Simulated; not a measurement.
# LiHf2O2: a trial structure relaxed, part 2 of 3

Aim: relax a trial structure of LiHf2O2 and see where it ends.

DFT PBE, scalar-relativistic, plane waves, PAW.

## Step 4: Another rough relaxation

The end of the coarse run is made exact in the group found at a tolerance of 0.06 Å and reduced to its primitive cell.

The input, input.yaml:

```yaml
crystal:
  lattice:
    - [3.3973243733, 0.0, 0.0]
    - [0.0, 3.3973243733, 0.0]
    - [0.0, 0.0, 6.8999802776]
  atoms:
    - { symbol: Li, position: [0.0, 0.0, 0.0] }
    - { symbol: Hf, position: [0.0, 0.0, 0.7078625876] }
    - { symbol: Hf, position: [0.0, 0.0, 0.2921374124] }
    - { symbol: O, position: [0.0, 0.5, 0.0] }
    - { symbol: O, position: [0.5, 0.0, 0.0] }
basis:
  ecutwfc: 420
kpoints:
  mp_grid: { grid: [6, 6, 4] }
hamiltonian:
  xc: pbe
scf:
  occupations: { method: gaussian, width: 0.1 }
  lower_state_search: "off"
output:
  forces: true
  stress: true
  eigenvalues: true
relax:
  adjacent_minimum: "off"
  f_tol: 0.04
  max_steps: 70
  cell: { stress_tol: 0.4 }
```

The run is started by

```sh
$ dft run input.yaml --threads 1 --pin off --max-ram 2560MiB --backend cpu --events-out ev --progress --plain --runs-dir out
```

What it wrote, shortened:

```text
[...]
relax step   4: F+E_penalty+E_count = -32775.71413465 eV  Δ(F+E_penalty+E_count) = -1.572e-3 eV  max|allowed force component| = 2.261e-2 eV/Å  Δτ_max = 0.0000 Å  P = -0.256 GPa  Ω = 80.279 Å³  stress off target by 3.24e-1 GPa  SCF on the basis re-selected at this cell (its energy is not [...]
SCF converged after 6 iterations
Free energy (F): -32775.714135 eV
[...]
E sigma→0 (E₀):  -32775.702703 eV
[...]
    - [7.60396679639609e-35, 3.4137154783567283, 0.0]
    - [0.0, 0.0, 6.888863366103219]
  atoms:
    - { symbol: Li, position: [9.411361068036236e-38, -2.1037160034433936e-37, 0.0] }
    - { symbol: Hf, position: [-5.702177588280778e-37, 2.32515979327954e-37, 0.7074529976033498] }
    - { symbol: Hf, position: [-5.702177588280778e-37, -2.6573254780337605e-37, 0.2925470023966501] }
    - { symbol: O, position: [2.7514390887141252e-36, 0.5, 0.0] }
    - { symbol: O, position: [0.5, 1.1072189491809216e-38, 0.0] }
```

It took 22 s on 1 thread of Arm Neoverse V2, shared host; peak memory 0.39 GiB.

## Step 5: Full relaxation

The end of the coarse run is made exact in the group found at a tolerance of 0.06 Å and reduced to its primitive cell.

The input, input.yaml:

```yaml
crystal:
  lattice:
    - [3.4137154784, 0.0, 0.0]
    - [0.0, 3.4137154784, 0.0]
    - [0.0, 0.0, 6.8888633661]
  atoms:
    - { symbol: Li, position: [0.0, 0.0, 0.0] }
    - { symbol: Hf, position: [0.0, 0.0, 0.7074529976] }
    - { symbol: Hf, position: [0.0, 0.0, 0.2925470024] }
    - { symbol: O, position: [0.0, 0.5, 0.0] }
    - { symbol: O, position: [0.5, 0.0, 0.0] }
basis:
  ecutwfc: 420
kpoints:
  mp_grid: { grid: [12, 12, 6] }
hamiltonian:
  xc: pbe
scf:
  occupations: { method: gaussian, width: 0.1 }
output:
  forces: true
  stress: true
  eigenvalues: true
  write_density: true
  write_potential: true
  elf: true
  volumetric_format: npy
relax:
  adjacent_minimum: "off"
  f_tol: 0.01
  max_steps: 80
  cell: { stress_tol: 0.05 }
```

The run is started by

```sh
$ dft run input.yaml --threads 1 --pin off --max-ram 2560MiB --backend cpu --events-out ev --progress --plain --runs-dir out
```

What it wrote:

```text
Warning: RAYON_NUM_THREADS=1 ignored (pool sized by the plan → 1); use --threads N
[... 10 set-up lines as earlier in the session ...]
Crystal: 5 atoms, lattice volume = 80.279 Å³
Basis set: ecut = 420 eV, 1555 PW (Γ), exchange–correlation on 48×48×96 points (8 copies of the dense FFT grid, shifted against one another)
Bands: 41, of which v1, the nominal top of the filled ones, is band 34 counted from 1 (33 counted from 0)
[... 1 set-up line as earlier in the session ...]
Space group: P4/mmm (ITA 123), of the structure as read, at distance tolerance 4.3e-5 Å
k-points: 112 of 864
[... 10 set-up lines as earlier in the session ...]
SCF iter   1: F=—  HF=-32775.718575 eV  |F-HF|=—  |Δ(HF+E_count)|=         —  Δρ=1.95e-2  dr2=4.89e-1  ethr=1.77e-3  ⟨swp⟩=4.9  Hψ=14185  notcnv=0
preconditioner: auto → LDOS  [metal: Δε(μ)=0.001 eV  Ē_g=16.066 eV  σ=0.100 eV  W_gap=0.00  n_scr=28 (ndim 8)  ℏωp=32.4 eV  f_vac=0.015  D(μ)=6.39/eV (n_scr^D=76)  β→1.0]
SCF iter   2: F=—  HF=-32775.691152 eV  |F-HF|=—  |Δ(HF+E_count)|=   2.74e-2  Δρ=3.37e-3  dr2=4.77e-3  ethr=7.30e-4  ⟨swp⟩=2.0  Hψ=5944  notcnv=0  defer=134
SCF iter   3: F=—  HF=-32775.695484 eV  |F-HF|=—  |Δ(HF+E_count)|=   4.33e-3  Δρ=1.67e-3  dr2=2.13e-3  ethr=7.12e-6  ⟨swp⟩=2.0  Hψ=8509  notcnv=0  defer=134
SCF iter   4: F=—  HF=-32775.695403 eV  |F-HF|=—  |Δ(HF+E_count)|=   8.13e-5  Δρ=4.76e-4  dr2=2.42e-4  ethr=3.18e-6  ⟨swp⟩=2.0  Hψ=7841  notcnv=0  defer=134
SCF iter   5: F=—  HF=-32775.695384 eV  |F-HF|=—  |Δ(HF+E_count)|=   1.81e-5  Δρ=2.21e-4  dr2=3.21e-5  ethr=3.61e-7  ⟨swp⟩=2.0  Hψ=7810  notcnv=0  defer=134
SCF iter   6: F=—  HF=-32775.695165 eV  |F-HF|=—  |Δ(HF+E_count)|=   2.20e-4  Δρ=1.57e-4  dr2=1.05e-5  ethr=4.80e-8  ⟨swp⟩=2.0  Hψ=8175  notcnv=0  defer=134
SCF iter   7: F=—  HF=-32775.695169 eV  |F-HF|=—  |Δ(HF+E_count)|=   4.29e-6  Δρ=7.43e-5  dr2=1.78e-6  ethr=1.56e-8  ⟨swp⟩=2.3  Hψ=7666  notcnv=0  defer=134
SCF iter   8: F=—  HF=-32775.695171 eV  |F-HF|=—  |Δ(HF+E_count)|=   1.90e-6  Δρ=2.81e-5  dr2=3.19e-7  ethr=2.66e-9  ⟨swp⟩=2.0  Hψ=7802  notcnv=0  defer=134
SCF iter   9: F=-32775.695171 eV  HF=-32775.695171 eV  |F-HF|=1.87e-8  |Δ(HF+E_count)|=   2.09e-7  Δρ=7.95e-6  dr2=1.82e-8  ethr=1.49e-10  ⟨swp⟩=11.5  Hψ=30625  notcnv=0
SCF 1 converged in 9 iterations: F = -32775.695171 eV  dr2 = 1.82e-8
relax step   1: F+E_penalty+E_count = -32775.69517101 eV  Δ(F+E_penalty+E_count) = +0.000e0 eV  max|allowed force component| = 3.837e-2 eV/Å  Δτ_max = 0.0000 Å  P = -0.364 GPa  Ω = 80.279 Å³  (9 SCF iters, dr2 threshold 1.00e-7 eV, accepted)
Crystal: 5 atoms, lattice volume = 79.741 Å³
[... 2 set-up lines as earlier in the session ...]
iter 1 solved again at ethr=2.53e-4 eV; its pass at ethr=3.10e-3 eV (dr2=1.69e-1 eV) is discarded
SCF iter   1: F=—  HF=-32775.704786 eV  |F-HF|=—  |Δ(HF+E_count)|=         —  Δρ=9.01e-3  dr2=1.70e-1  ethr=2.53e-4  ⟨swp⟩=1.0  Hψ=15250  notcnv=0
preconditioner: auto → LDOS  [metal: Δε(μ)=0.010 eV  Ē_g=16.088 eV  σ=0.100 eV  W_gap=0.06  n_scr=28 (ndim 8)  ℏωp=32.5 eV  f_vac=0.011  D(μ)=6.34/eV (n_scr^D=68)  β→1.0]
SCF iter   2: F=—  HF=-32775.693438 eV  |F-HF|=—  |Δ(HF+E_count)|=   1.13e-2  Δρ=2.23e-3  dr2=2.05e-3  ethr=2.53e-4  ⟨swp⟩=2.0  Hψ=5181  notcnv=0
preconditioner: auto → Kerker (q_TF=auto, 2.650 Å⁻¹)  [metal: Δε(μ)=0.008 eV  Ē_g=16.082 eV  σ=0.100 eV  W_gap=0.05  n_scr=28 (ndim 8)  ℏωp=32.5 eV  f_vac=0.010  D(μ)=6.52/eV (n_scr^D=76)  β→0.5]
SCF iter   3: F=—  HF=-32775.695421 eV  |F-HF|=—  |Δ(HF+E_count)|=   1.98e-3  Δρ=1.40e-3  dr2=1.26e-3  ethr=3.06e-6  ⟨swp⟩=3.0  Hψ=8628  notcnv=0
SCF iter   4: F=—  HF=-32775.695684 eV  |F-HF|=—  |Δ(HF+E_count)|=   2.64e-4  Δρ=2.94e-4  dr2=1.59e-4  ethr=1.87e-6  ⟨swp⟩=2.4  Hψ=7377  notcnv=0
SCF iter   5: F=—  HF=-32775.695450 eV  |F-HF|=—  |Δ(HF+E_count)|=   2.34e-4  Δρ=1.62e-4  dr2=4.30e-5  ethr=2.37e-7  ⟨swp⟩=2.1  Hψ=7968  notcnv=0
SCF iter   6: F=—  HF=-32775.695422 eV  |F-HF|=—  |Δ(HF+E_count)|=   2.86e-5  Δρ=7.11e-5  dr2=4.71e-6  ethr=6.42e-8  ⟨swp⟩=2.0  Hψ=8067  notcnv=0
SCF iter   7: F=—  HF=-32775.695422 eV  |F-HF|=—  |Δ(HF+E_count)|=   6.32e-7  Δρ=1.71e-5  dr2=4.48e-7  ethr=6.68e-10  ⟨swp⟩=6.6  Hψ=30488  notcnv=0
SCF iter   8: F=-32775.695423 eV  HF=-32775.695423 eV  |F-HF|=3.27e-9  |Δ(HF+E_count)|=   8.77e-8  Δρ=6.68e-6  dr2=3.95e-8  ethr=6.68e-10  ⟨swp⟩=7.3  Hψ=27602  notcnv=0
SCF 2 converged in 8 iterations: F = -32775.695423 eV  dr2 = 3.95e-8
relax step   2: F+E_penalty+E_count = -32775.69542254 eV  Δ(F+E_penalty+E_count) = -2.515e-4 eV  max|allowed force component| = 1.204e-1 eV/Å  Δτ_max = 0.0093 Å  P = +0.231 GPa  Ω = 79.741 Å³  energy of the carried Pulay correction = +1.091e-3 eV  (8 SCF iters, dr2 threshold 4.47e-7 eV, rejected (line search))
Crystal: 5 atoms, lattice volume = 80.026 Å³
iter 1 solved again at ethr=1.02e-4 eV; its pass at ethr=3.10e-3 eV (dr2=6.86e-2 eV) is discarded
SCF iter   1: F=—  HF=-32775.700108 eV  |F-HF|=—  |Δ(HF+E_count)|=         —  Δρ=5.71e-3  dr2=6.87e-2  ethr=1.02e-4  ⟨swp⟩=1.0  Hψ=15037  notcnv=0
preconditioner: auto → LDOS  [metal: Δε(μ)=0.001 eV  Ē_g=16.088 eV  σ=0.100 eV  W_gap=0.01  n_scr=28 (ndim 8)  ℏωp=32.4 eV  f_vac=0.011  D(μ)=6.31/eV (n_scr^D=60)  β→1.0]
SCF iter   2: F=—  HF=-32775.695106 eV  |F-HF|=—  |Δ(HF+E_count)|=   5.00e-3  Δρ=1.51e-3  dr2=8.33e-4  ethr=1.02e-4  ⟨swp⟩=1.1  Hψ=4598  notcnv=0
SCF iter   3: F=—  HF=-32775.696465 eV  |F-HF|=—  |Δ(HF+E_count)|=   1.36e-3  Δρ=6.72e-4  dr2=7.41e-4  ethr=1.24e-6  ⟨swp⟩=2.0  Hψ=8375  notcnv=0
SCF iter   4: F=—  HF=-32775.696309 eV  |F-HF|=—  |Δ(HF+E_count)|=   1.56e-4  Δρ=2.88e-4  dr2=3.70e-5  ethr=1.11e-6  ⟨swp⟩=2.0  Hψ=7962  notcnv=0
SCF iter   5: F=—  HF=-32775.696111 eV  |F-HF|=—  |Δ(HF+E_count)|=   1.98e-4  Δρ=1.49e-4  dr2=1.25e-5  ethr=5.52e-8  ⟨swp⟩=2.0  Hψ=8367  notcnv=0
SCF iter   6: F=—  HF=-32775.696110 eV  |F-HF|=—  |Δ(HF+E_count)|=   7.80e-7  Δρ=8.23e-5  dr2=2.81e-6  ethr=1.86e-8  ⟨swp⟩=2.0  Hψ=8314  notcnv=0
SCF iter   7: F=—  HF=-32775.696113 eV  |F-HF|=—  |Δ(HF+E_count)|=   2.46e-6  Δρ=3.34e-5  dr2=3.63e-7  ethr=4.19e-9  ⟨swp⟩=2.0  Hψ=7427  notcnv=0
SCF iter   8: F=—  HF=-32775.696113 eV  |F-HF|=—  |Δ(HF+E_count)|=   4.92e-7  Δρ=1.26e-5  dr2=5.35e-8  ethr=5.42e-10  ⟨swp⟩=2.0  Hψ=8011  notcnv=0
SCF iter   9: F=—  HF=-32775.696113 eV  |F-HF|=—  |Δ(HF+E_count)|=   6.33e-8  Δρ=2.42e-6  dr2=2.03e-9  ethr=7.99e-11  ⟨swp⟩=2.0  Hψ=7990  notcnv=0
SCF iter  10: F=—  HF=-32775.696113 eV  |F-HF|=—  |Δ(HF+E_count)|=   2.09e-9  Δρ=7.60e-7  dr2=3.86e-10  ethr=3.02e-12  ⟨swp⟩=2.0  Hψ=7976  notcnv=0
SCF iter  11: F=—  HF=-32775.696114 eV  |F-HF|=—  |Δ(HF+E_count)|=  1.75e-10  Δρ=3.11e-7  dr2=8.38e-11  ethr=1.00e-12  ⟨swp⟩=2.0  Hψ=5047  notcnv=0
SCF iter  12: F=-32775.696114 eV  HF=-32775.696114 eV  |F-HF|=7.28e-12  |Δ(HF+E_count)|=  7.28e-12  Δρ=8.06e-8  dr2=3.53e-12  ethr=1.00e-12  ⟨swp⟩=5.0  Hψ=20118  notcnv=0
the search or the solves at the SCF's close seem to have found levels that the self-consistency loop had missed (the run counts 1). By its estimate they hold under 1e-12 electrons; where the run keeps them, the occupations were computed again with them
SCF 3 converged in 12 iterations: F = -32775.696114 eV  dr2 = 3.53e-12
relax step   3: F+E_penalty+E_count = -32775.69611350 eV  Δ(F+E_penalty+E_count) = -9.425e-4 eV  max|allowed force component| = 5.536e-3 eV/Å  Δτ_max = 0.0025 Å  P = -0.093 GPa  Ω = 80.026 Å³  energy of the carried Pulay correction = +5.125e-4 eV  (12 SCF iters, accepted)
Crystal: 5 atoms, lattice volume = 79.951 Å³
iter 1 solved again at ethr=1.39e-6 eV; its pass at ethr=3.10e-3 eV (dr2=9.32e-4 eV) is discarded
SCF iter   1: F=—  HF=-32775.696590 eV  |F-HF|=—  |Δ(HF+E_count)|=         —  Δρ=7.20e-4  dr2=9.22e-4  ethr=1.39e-6  ⟨swp⟩=1.0  Hψ=14694  notcnv=0
preconditioner: auto → LDOS  [metal: Δε(μ)=0.005 eV  Ē_g=16.090 eV  σ=0.100 eV  W_gap=0.03  n_scr=28 (ndim 8)  ℏωp=32.4 eV  f_vac=0.011  D(μ)=6.59/eV (n_scr^D=76)  β→1.0]
SCF iter   2: F=—  HF=-32775.696527 eV  |F-HF|=—  |Δ(HF+E_count)|=   6.31e-5  Δρ=1.64e-4  dr2=1.37e-5  ethr=1.38e-6  ⟨swp⟩=1.0  Hψ=4592  notcnv=0
SCF iter   3: F=—  HF=-32775.696321 eV  |F-HF|=—  |Δ(HF+E_count)|=   2.06e-4  Δρ=4.24e-5  dr2=2.03e-6  ethr=2.05e-8  ⟨swp⟩=2.0  Hψ=8142  notcnv=0
SCF iter   4: F=—  HF=-32775.696321 eV  |F-HF|=—  |Δ(HF+E_count)|=   2.88e-7  Δρ=1.89e-5  dr2=1.15e-7  ethr=3.03e-9  ⟨swp⟩=2.0  Hψ=8071  notcnv=0
SCF iter   5: F=—  HF=-32775.696321 eV  |F-HF|=—  |Δ(HF+E_count)|=   4.47e-8  Δρ=1.06e-5  dr2=7.37e-8  ethr=8.42e-11  ⟨swp⟩=8.5  Hψ=33765  notcnv=0
SCF iter   6: F=-32775.696321 eV  HF=-32775.696321 eV  |F-HF|=1.21e-9  |Δ(HF+E_count)|=   9.33e-9  Δρ=4.82e-6  dr2=1.03e-8  ethr=8.42e-11  ⟨swp⟩=7.4  Hψ=27063  notcnv=0
SCF 4 converged in 6 iterations: F = -32775.696321 eV  dr2 = 1.03e-8
relax step   4: F+E_penalty+E_count = -32775.69632079 eV  Δ(F+E_penalty+E_count) = -2.073e-4 eV  max|allowed force component| = 3.591e-3 eV/Å  Δτ_max = 0.0003 Å  P = -0.015 GPa  Ω = 79.951 Å³  energy of the carried Pulay correction = +6.635e-4 eV  (6 SCF iters, dr2 threshold 5.64e-8 eV, accepted)
Initial wavefunctions: pseudopotential atomic-orbital guess (no wavefunctions were taken with the density)
iter 1 solved again at ethr=4.80e-8 eV; its pass at ethr=3.10e-3 eV (dr2=3.22e-5 eV) is discarded
SCF iter   1: F=—  HF=-32775.695901 eV  |F-HF|=—  |Δ(HF+E_count)|=         —  Δρ=2.60e-5  dr2=1.05e-7  ethr=4.80e-8  ⟨swp⟩=3.2  Hψ=27146  notcnv=0
preconditioner: auto → LDOS  [metal: Δε(μ)=0.001 eV  Ē_g=16.089 eV  σ=0.100 eV  W_gap=0.01  n_scr=28 (ndim 8)  ℏωp=32.4 eV  f_vac=0.011  D(μ)=6.58/eV (n_scr^D=76)  β→1.0]
SCF iter   2: F=—  HF=-32775.695679 eV  |F-HF|=—  |Δ(HF+E_count)|=   2.22e-4  Δρ=1.68e-5  dr2=1.50e-7  ethr=1.57e-10  ⟨swp⟩=3.0  Hψ=10900  notcnv=0
SCF iter   3: F=—  HF=-32775.695679 eV  |F-HF|=—  |Δ(HF+E_count)|=   3.17e-8  Δρ=5.86e-6  dr2=1.25e-8  ethr=1.57e-10  ⟨swp⟩=2.0  Hψ=8329  notcnv=0
SCF iter   4: F=—  HF=-32775.695679 eV  |F-HF|=—  |Δ(HF+E_count)|=   1.20e-9  Δρ=2.48e-6  dr2=2.93e-9  ethr=1.87e-11  ⟨swp⟩=2.0  Hψ=8361  notcnv=0
SCF iter   5: F=—  HF=-32775.695679 eV  |F-HF|=—  |Δ(HF+E_count)|=  8.66e-10  Δρ=1.05e-6  dr2=8.77e-10  ethr=4.37e-12  ⟨swp⟩=2.0  Hψ=7477  notcnv=0
SCF iter   6: F=—  HF=-32775.695679 eV  |F-HF|=—  |Δ(HF+E_count)|=  1.31e-10  Δρ=3.83e-7  dr2=1.03e-10  ethr=1.31e-12  ⟨swp⟩=1.3  Hψ=4623  notcnv=0
SCF iter   7: F=-32775.695679 eV  HF=-32775.695679 eV  |F-HF|=7.28e-12  |Δ(HF+E_count)|=  3.64e-11  Δρ=1.29e-7  dr2=7.22e-12  ethr=1.00e-12  ⟨swp⟩=5.2  Hψ=20230  notcnv=0
SCF 5 converged in 7 iterations: F = -32775.695679 eV  dr2 = 7.22e-12
relax step   5: F+E_penalty+E_count = -32775.69567924 eV  Δ(F+E_penalty+E_count) = +6.416e-4 eV  max|allowed force component| = 3.661e-3 eV/Å  Δτ_max = 0.0000 Å  P = -0.029 GPa  Ω = 79.951 Å³  stress off target by 4.81e-2 GPa  SCF on the basis re-selected at this cell (its energy is not comparable with the rows above)  (7 SCF iters)
basis re-selected at this cell: Δ(F+E_penalty+E_count) = +6.416e-4 eV, ΔP = -0.014 GPa vs the last step (what re-selecting the basis moved, of the pressure what is left beyond the Pulay correction that the steps carried, after the strain that the cell walked since its last selection, with what the two solves' SCF thresholds leave and, on support functions, any second-order correction that the steps lacked; it is no measure of the basis error at this ecutwfc). This SCF's stress stands 4.81e-2 GPa from its target on what of the cell is left free (relax.cell.stress_tol is 5.00e-2 GPa) and its largest allowed force component is 3.66e-3 eV/Å (relax.f_tol is 1.00e-2 eV/Å): within both
SCF converged after 7 iterations
Free energy (F): -32775.695679 eV
Harris-Foulkes:  -32775.695679 eV  (|F-HF|=7.28e-12)
Internal energy: -32775.662805 eV  (E = F + TS)
E sigma→0 (E₀):  -32775.679242 eV
Entropy (-TS):   -0.032874 eV (-6.575 meV/atom)
Fermi energy:    12.192601 eV
--- Per-component energies (eV) ---
  E_band       = -376.577557
  E_kinetic    = 1212.126669
  E_local      = -13009.236628  (includes V_loc(G=0)·N_el)
  E_nonlocal   = -2425.446813
  E_hartree    = 5902.321743
  E_xc         = -753.854047
  E_vxc        = -728.450403  (∫ρ·V_xc dr)
  E_paw        = -14188.067861  (= ΣΔE_a)
  E_vpaw       = 2769.781428  (= ΣTr[D̂ρ^β])
  E_aug_tail   = 0.004772  (compensation charges beyond the density's cutoff)
  E_ewald      = -9513.510641
  E_smearing   = -0.032874  (= −TS)
  E_closure    = 0.000000  (closes the sum)
  Σ components = -32775.695679   (vs F -32775.695679, Δ=0.00e0)
--- Forces (eV/Å), atoms counted from 1 ---
  atom   1  Li    -0.00000000     0.00000000     0.00000000
  atom   2  Hf     0.00000000     0.00000000     0.00366112
  atom   3  Hf     0.00000000     0.00000000    -0.00366112
  atom   4  O      0.00000000    -0.00000000     0.00000000
  atom   5  O     -0.00000000    -0.00000000     0.00000000
  max |Σ_I F_I| component: 1.42e-29 eV/Å
--- Stress (GPa, compression-positive) ---
       -0.048102       0.000000       0.000000
        0.000000      -0.048102       0.000000
        0.000000       0.000000       0.008261
  P = ⅓ Tr σ = -0.0293 GPa (-0.293 kbar)
--- Band table (eV; the first three rows and the last of 112) ---
  k-point 0: bands = ["-50.7413", "-50.7032", "-32.7439", "-19.4910", "-19.2698", "-19.2698", "-19.2150", "-19.2150", "-19.0790", "-5.9913", "-3.9363", "-0.7228", "-0.7228", "-0.7208", "-0.7208", "-0.6971", "-0.6885", "-0.6884", "-0.6825", "-0.6666", "-0.6666", "-0.6611", "-0.6303", "-0.6303", "-0.6238", "6.4360", "7.1650", "7.1650", "7.8580", "9.1984", "11.3108", "11.5123", "11.7438", "11.8636", "11.8636", "13.5725", "14.5815", "14.5815", "15.6575", "15.6900", "15.6900"]
  k-point 1: bands = ["-50.7407", "-50.7038", "-32.7437", "-19.5161", "-19.2693", "-19.2693", "-19.2156", "-19.2156", "-19.0530", "-5.9885", "-3.9363", "-0.7227", "-0.7227", "-0.7208", "-0.7208", "-0.6970", "-0.6932", "-0.6884", "-0.6777", "-0.6654", "-0.6654", "-0.6639", "-0.6317", "-0.6317", "-0.6207", "6.2211", "7.1736", "7.1736", "8.2288", "9.1660", "11.1165", "11.6412", "11.6644", "11.8671", "11.8671", "13.4493", "14.2930", "14.2930", "15.6658", "15.9850", "16.0605"]
  k-point 2: bands = ["-50.7393", "-50.7052", "-32.7434", "-19.5593", "-19.2681", "-19.2681", "-19.2168", "-19.2168", "-19.0081", "-5.9827", "-3.9362", "-0.7225", "-0.7225", "-0.7209", "-0.7209", "-0.6981", "-0.6969", "-0.6886", "-0.6726", "-0.6685", "-0.6626", "-0.6626", "-0.6348", "-0.6348", "-0.6155", "5.9241", "7.1909", "7.1909", "8.9837", "9.1067", "10.5950", "11.4917", "11.8741", "11.8741", "11.9584", "13.1398", "13.9255", "13.9255", "15.6838", "15.9648", "16.6101"]
  k-point 111: bands = ["-50.7246", "-50.6921", "-32.7299", "-19.5336", "-19.4418", "-19.4418", "-19.3879", "-19.3879", "-18.9500", "-5.2426", "-5.2426", "-0.7240", "-0.7240", "-0.7219", "-0.7219", "-0.7050", "-0.6961", "-0.6773", "-0.6733", "-0.6733", "-0.6706", "-0.6594", "-0.6330", "-0.6330", "-0.6039", "7.3617", "7.5438", "8.3135", "8.3135", "10.8218", "11.3086", "11.6882", "12.3291", "12.3291", "12.5019", "12.9705", "15.1264", "15.1264", "16.7822", "17.1716", "17.4956"]
--- Relaxed structure (4 steps of the walk, 3 accepted, 1 SCFs on fresh bases) ---
  F+E_penalty+E_count = -32775.69567924 eV   max|allowed force component| = 3.661e-3 eV/Å   (the final SCF, on the basis selected at the relaxed cell)
  cell:  # Å, volume = 79.9513 Å³
    - [3.4085856404302315, -1.9050677073896763e-35, 0.0]
    - [-1.9050677073896763e-35, 3.4085856404302315, 0.0]
    - [0.0, 0.0, 6.8814084040366845]
  atoms:
    - { symbol: Li, position: [-2.8539277046549306e-36, 7.003968329232781e-37, 0.0] }
    - { symbol: Hf, position: [1.1250425430319244e-35, -1.2689096997651324e-37, 0.7071270028484827] }
    - { symbol: Hf, position: [1.1250425430319244e-35, -1.8198609941000612e-37, 0.2928729971515175] }
    - { symbol: O, position: [-8.859296812905654e-36, 0.5000000000000001, 0.0] }
    - { symbol: O, position: [0.5000000000000001, -1.8198609941000583e-37, 0.0] }
```

It took 1.8 min on 1 thread of Arm Neoverse V2, shared host; peak memory 0.55 GiB.

Relaxation path:

```csv
step,E - E(step 1) (eV/cell),largest force component (eV/Å),pressure (GPa),volume (Å³)
1,0.0000,0.0384,-0.36,80.28
2,-0.0003,0.1204,0.23,79.74
3,-0.0009,0.0055,-0.09,80.03
4,-0.0012,0.0036,-0.02,79.95
5,-0.0005,0.0037,-0.03,79.95
```

Step 1 is the start. Step 5 repeats the geometry before it on a plane-wave basis chosen anew for that cell, so its energy need not be comparable with the rows above. Step 2 was tried and not accepted.

|  | before | after | change |
| --- | --- | --- | --- |
| a (Å) | 3.414 | 3.409 | -0.2 % |
| b (Å) | 3.414 | 3.409 | -0.2 % |
| c (Å) | 6.889 | 6.881 | -0.1 % |
| volume (Å³/atom) | 16.06 | 15.99 | -0.4 % |
| shortest distance (Å) | 1.707 | 1.704 | -0.2 % |
| space group (0.01 Å) | P4/mmm | P4/mmm | same |

The run keeps the 16 symmetry operations of the start, so it could not have lowered the symmetry.

Density in a lattice plane of the grid's cell (edges 3.41 and 6.88 Å, at 0.000 of the third edge), which holds Li and Hf and O.

Ten even steps from '0' (0.11 e/Å³) to '9' (33.75 e/Å³):
```
100001110000
000000000000
000000000000
110000000001
751000000015
962000000026
531000000013
100000000000
000000000000
000000000000
000000000000
100000000000
531000000013
962000000026
751000000015
110000000001
000000000000
000000000000
100001110000
210001210001
```
Columns run along the first of these edges and rows up along the second, over one cell in 12 and 20 even steps from the bottom left corner. Atoms in the plane (fractional): Li at (1.00, 0.00), Hf at (0.00, 0.71), Hf at (0.00, 0.29), O at (0.50, 0.00).

ELF in the same plane.

Ten even steps from '0' (0.04) to '9' (0.91):
```
630598689503
000378887300
431124542113
875101210157
898412321489
899522422599
987313531378
763114641136
432235653223
555456665455
432235653223
763114641136
987313531378
899522422599
898412321489
875101210157
431124542113
000378887300
630598689503
970596269507
```
Columns run along the first of these edges and rows up along the second, over one cell in 12 and 20 even steps from the bottom left corner. Atoms in the plane (fractional): Li at (1.00, 0.00), Hf at (0.00, 0.71), Hf at (0.00, 0.29), O at (0.50, 0.00).

Both are smooth fields of the valence electrons: close to the nuclei they are not physical.

The highest ELF values outside the cores: 0.86 on the O–Li line, 0.6 Å from O; 0.63 between the atoms, 2.2 Å from Hf; 0.54 on the Hf–Hf line, 1.3 Å from Hf.

(Continued in part 3 of 3.)
